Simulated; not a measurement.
**CO2 (Cmce): point defect (substitution) in a supercell from a Python script**

What does a point defect do in CO2 (Cmce)? The task is a point defect (substitution) in a supercell, for CO2 (Cmce).

Program: an electronic-structure code through its Python package. Level of theory: DFT PBEsol, plane waves, PAW. These are calculated values, not measurements.

## (1) The structure

It takes space group Cmce (No. 64, orthorhombic). The conventional cell has a = 5.272 Å, b = 4.775 Å, c = 6.587 Å, α = 90.00°, β = 90.00°, γ = 90.00°. C (site symmetry 2/m) is surrounded by 2 O at 1.17 Å. O (site symmetry m) has 1 C at 1.17 Å as nearest neighbours.

co2.extxyz, read by the script:

```xyz
6
Lattice="2.63591123 -2.38737812 0.0 2.63591123 2.38737812 0.0 0.0 0.0 6.58717491" Properties=species:S:1:pos:R:3 pbc="T T T"
C     0.00000000    0.00000000    0.00000000
C     2.63591123    0.00000000    3.29358745
O     2.63591123   -1.46350371    5.87472840
O     2.63591123    1.46350371    0.71244651
O     2.63591123   -0.92387441    2.58114095
O     2.63591123    0.92387441    4.00603396
```

## (2) Script

defect.py reads:

```python
import warnings

import dft as az
import numpy as np

XC = 'pbesol'
KMESH = (2, 3, 2)
SMEARING = 'fermi_dirac'
SIGMA = 0.02

warnings.simplefilter('ignore', az.DeckWarning)

xtal = az.Crystal.from_extxyz('co2.extxyz')
host = xtal.supercell(2, 1, 1)
defective = host.substitution('N', at=[0.5, 0.5, 0.5], replaces='C')

def prepare(structure):
    return (
        structure.calculation()
        .functional(XC)
        .kpoints(mesh=KMESH)
        .occupations(SMEARING, width=SIGMA)
        .band_table()
    )


perfect = prepare(host).run().report
job = prepare(defective).relax(force_tolerance=0.03, max_steps=40)
res = job.run()
summary = res.report

n_host, n_defect = len(perfect['lattice']['sites']), len(summary['lattice']['sites'])
print(f'perfect cell: {n_host} atoms, F = {perfect["free_energy_ev"]:.4f} eV')
print(f'defect cell:  {n_defect} atoms, F = {summary["free_energy_ev"]:.4f} eV')
print(f'difference {summary["free_energy_ev"] - perfect["free_energy_ev"]:.4f} eV (no chemical potentials)')

for label, run in (('perfect', perfect), ('defect', summary)):
    levels, filled = np.array(run['eigenvalues_ev'][0]), np.array(run['occupations'][0])
    top = int(np.argmin(np.abs(levels - run['fermi_energy_ev'])))
    window = slice(max(top - 3, 0), top + 4)
    print(label, 'levels near E_F at the first k-point:', ', '.join(f'{e - run["fermi_energy_ev"]:.2f} ({f:.2f})' for e, f in zip(levels[window], filled[window])))

for site in res.lattice.sites:
    print(f'{site.symbol:2s}', ' '.join(f'{v:8.4f}' for v in site.position_ang))
```

## (3) What the engine is handed

The engine receives this input (first run):

```yaml
crystal:
  lattice:
    - [2.63591123, -2.38737812, 0.0]
    - [2.63591123, 2.38737812, 0.0]
    - [0.0, 0.0, 6.58717491]
  atoms:
    - { symbol: C, position: [0.0, 0.0, 0.0] }
    - { symbol: C, position: [0.5, 0.5, 0.4999999992409493] }
    - { symbol: O, position: [0.8065085705820241, 0.19349142941797595, 0.8918433896573122] }
    - { symbol: O, position: [0.19349142941797595, 0.8065085705820241, 0.10815661034268786] }
    - { symbol: O, position: [0.6934914294179759, 0.30650857058202413, 0.3918433904163629] }
    - { symbol: O, position: [0.30650857058202413, 0.6934914294179759, 0.6081566095836372] }
  supercell: [2, 1, 1]
kpoints:
  mp_grid:
    grid: [2, 3, 2]
hamiltonian:
  xc: pbesol
scf:
  occupations:
    method: fermi_dirac
    width: 0.02
output:
  eigenvalues: true
```

## (4) Running it

The run is started by

```
$ python defect.py
```

Output:

```text
perfect cell: 12 atoms, F = -5468.8739 eV
defect cell:  12 atoms, F = -5595.4200 eV
difference -126.5461 eV (no chemical potentials)
perfect levels near E_F at the first k-point: -3.79 (2.00), -3.52 (2.00), -3.52 (2.00), 3.32 (0.00), 3.87 (0.00), 4.33 (0.00), 4.33 (0.00)
defect levels near E_F at the first k-point: -5.72 (2.00), -5.69 (2.00), -0.14 (2.00), 0.08 (0.04), 0.90 (0.00), 1.96 (0.00), 2.14 (0.00)
C    0.0026  -0.0446   0.0072
N    2.6359   0.0000   3.2936
O    2.6332  -1.4199   5.8660
O    2.6386   1.4199   0.7211
O    2.6247  -0.9966   2.6328
O    2.6472   0.9966   3.9544
C    2.6333  -2.3428  -0.0072
C    5.2718  -2.3874   3.2936
O    5.2777  -3.8956   5.8816
O    5.2659  -0.8791   0.7056
O    5.2684  -3.3109   2.5802
O    5.2752  -1.4639   4.0070
```

Run time: 35 s. Hardware: 1 thread of Arm Neoverse V2, shared host; peak memory 0.48 GiB.

## (5) What changed from run to run

The engine's inputs for the other runs:

Run 2, against run 1:

```diff
@@ -13,0 +14,2 @@
+  defects:
+    - { substitution: { at: 1, symbol: "N" } }
@@ -22,0 +25,3 @@
+relax:
+  f_tol: 0.03
+  max_steps: 40
```

## (6) What the script built

Run 2 starts from these 12 atoms:

```xyz
12
Lattice="5.272 -4.775 0.000 2.636 2.387 0.000 0.000 0.000 6.587" Properties=species:S:1:pos:R:3 pbc="T T T"
C     0.000    0.000    0.000
N     2.636    0.000    3.294
O     2.636   -1.464    5.875
O     2.636    1.464    0.712
O     2.636   -0.924    2.581
O     2.636    0.924    4.006
C     2.636   -2.387    0.000
C     5.272   -2.387    3.294
O     5.272   -3.851    5.875
O     5.272   -0.924    0.712
O     5.272   -3.311    2.581
O     5.272   -1.464    4.006
```

Lines on the test bed's own set-up are left out of the output.

## (7) Run by run

The 2 runs, in the order started:

| run | kind of run | system | space group at the end | energy (eV/atom) | gap on the mesh (eV) | SCF cycles in all | CPU time (s) |
| --- | --- | --- | --- | --- | --- | --- | --- |
| 1 | single point | CO2 (12 atoms) | Cmce | -455.7395 | 6.65 | 7 | 2.4 |
| 2 | relaxation | C3NO8 (12 atoms) | P-1 | -466.2850 | 0.00 | 74 | 32 |

Energies are free energies F = E - TS of the smeared occupations. Totals carry meaning only in balanced differences at one level of theory.

## (8) Path of the relaxation of run 2

Relaxation path:

| step | E - E(step 1) (eV/cell) | largest force component (eV/Å) |
| --- | --- | --- |
| 1 | 0.0000 | 2.1089 |
| 2 | -0.0134 | 0.5890 |
| 3 | -0.0446 | 1.0845 |
| 4 | -0.0827 | 0.0314 |
| 5 | -0.0827 | 0.0312 |
| 6 | -0.0829 | 0.0501 |
| 7 | -0.0833 | 0.0339 |
| 8 | -0.0834 | 0.0114 |

Step 1 is the start.

## (9) Outcome

```
                             quantity         value
                        runs compared             2
     moves of the relaxation of run 2             6
               energy gained in run 2  7.0 meV/atom
last largest force component of run 2   0.0114 eV/Å
```

In words: In CPU time, run 2 (relaxation) cost about 13 times as much as run 1 (single point). A formation energy would need chemical potentials for the atoms added or removed, which the two totals don't give. The cell is small, so the defect feels its images. Run 2: After 6 moves the largest shift is 0.090 Å. What to keep in mind:
- A cell with an odd number of electrons is run without spin, so a magnetic state may lie lower.
- Extra carriers fill band states at a few k-points, so forces and energy hang on the mesh.
- The computed bands are complete only to about 5.4 eV above the Fermi level.
- The difference holds no chemical potentials.
- Each cell's levels count from its own Fermi level and aren't aligned; one k-point can hide that the defect cell is metallic.
- This cell is a computed structure, which may not be the phase found in nature.
- The supercell is small, so the defect meets its images and the energies aren't those of an isolated defect; a partly filled defect level may also lower its energy by spin or distortion. For a charged cell the difference holds no correction, alignment or term for the electrons' reservoir.
